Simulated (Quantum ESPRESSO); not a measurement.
The system is CuF.

```
Cu F
1.0
     2.47101    0.00000    0.00000
     0.00000    2.47101    0.00000
     0.00000    0.00000    3.41650
Cu F
1 1
Direct
  0.00000 0.00000 0.00000
  0.50000 0.50000 0.50000
```

The cell was built by a generator and needn't be a form met in nature.

```yaml
Program: Quantum ESPRESSO 7.5
Task: single point
Functional: PBE
Potentials_or_basis: SSSP 1.3 efficiency PBE
Cutoff: 748 eV
Density_cutoff: 5987 eV
k_mesh: 11 × 11 × 8
Occupations: fermi-dirac, width 0.05 eV
Spin: no spin polarisation
```

On this cell: pressure 4.1 GPa; largest force under 0.003 eV/Å; band gap on the k mesh none (metal or under the smearing width).

The same run follows on a disturbed copy (atoms moved at random, drawn with an rms of 0.05 Å):

```
Cu F
1.0
     2.47101    0.00000    0.00000
     0.00000    2.47101    0.00000
     0.00000    0.00000    3.41650
Cu F
1 1
Direct
  0.00168 0.00618 0.98578
  0.51059 0.50266 0.50954
```

Task: What does the disturbed cell give?

Result: The energy (extrapolated to zero smearing) moves by +0.2 meV/atom; pressure 4.4 GPa; largest force 0.025 eV/Å; band gap on the k mesh none (metal or under the smearing width).

Forces on the atoms (eV/Å):
```
Cu  -0.017  0.007  0.017
F    0.017 -0.007 -0.017
```

Stress tensor (GPa, compression positive):
```
 11.91   0.00   0.02
  0.00  11.91  -0.01
  0.02  -0.01 -10.51
```

Caveats: the run has no spin polarisation; semilocal functionals often make such compounds metallic where correlation or magnetic order opens a gap, which also shifts bond lengths.

Timing: of two timed runs behind this (PBE single point; inputs of 2 atoms), the shorter took 29 s of wall time and the longer 1.7 min, on one thread of Arm Neoverse V1. Launch command of the longer: `OMP_NUM_THREADS=1 pw.x -in pw.in > pw.out`. The hosts were shared with other jobs.
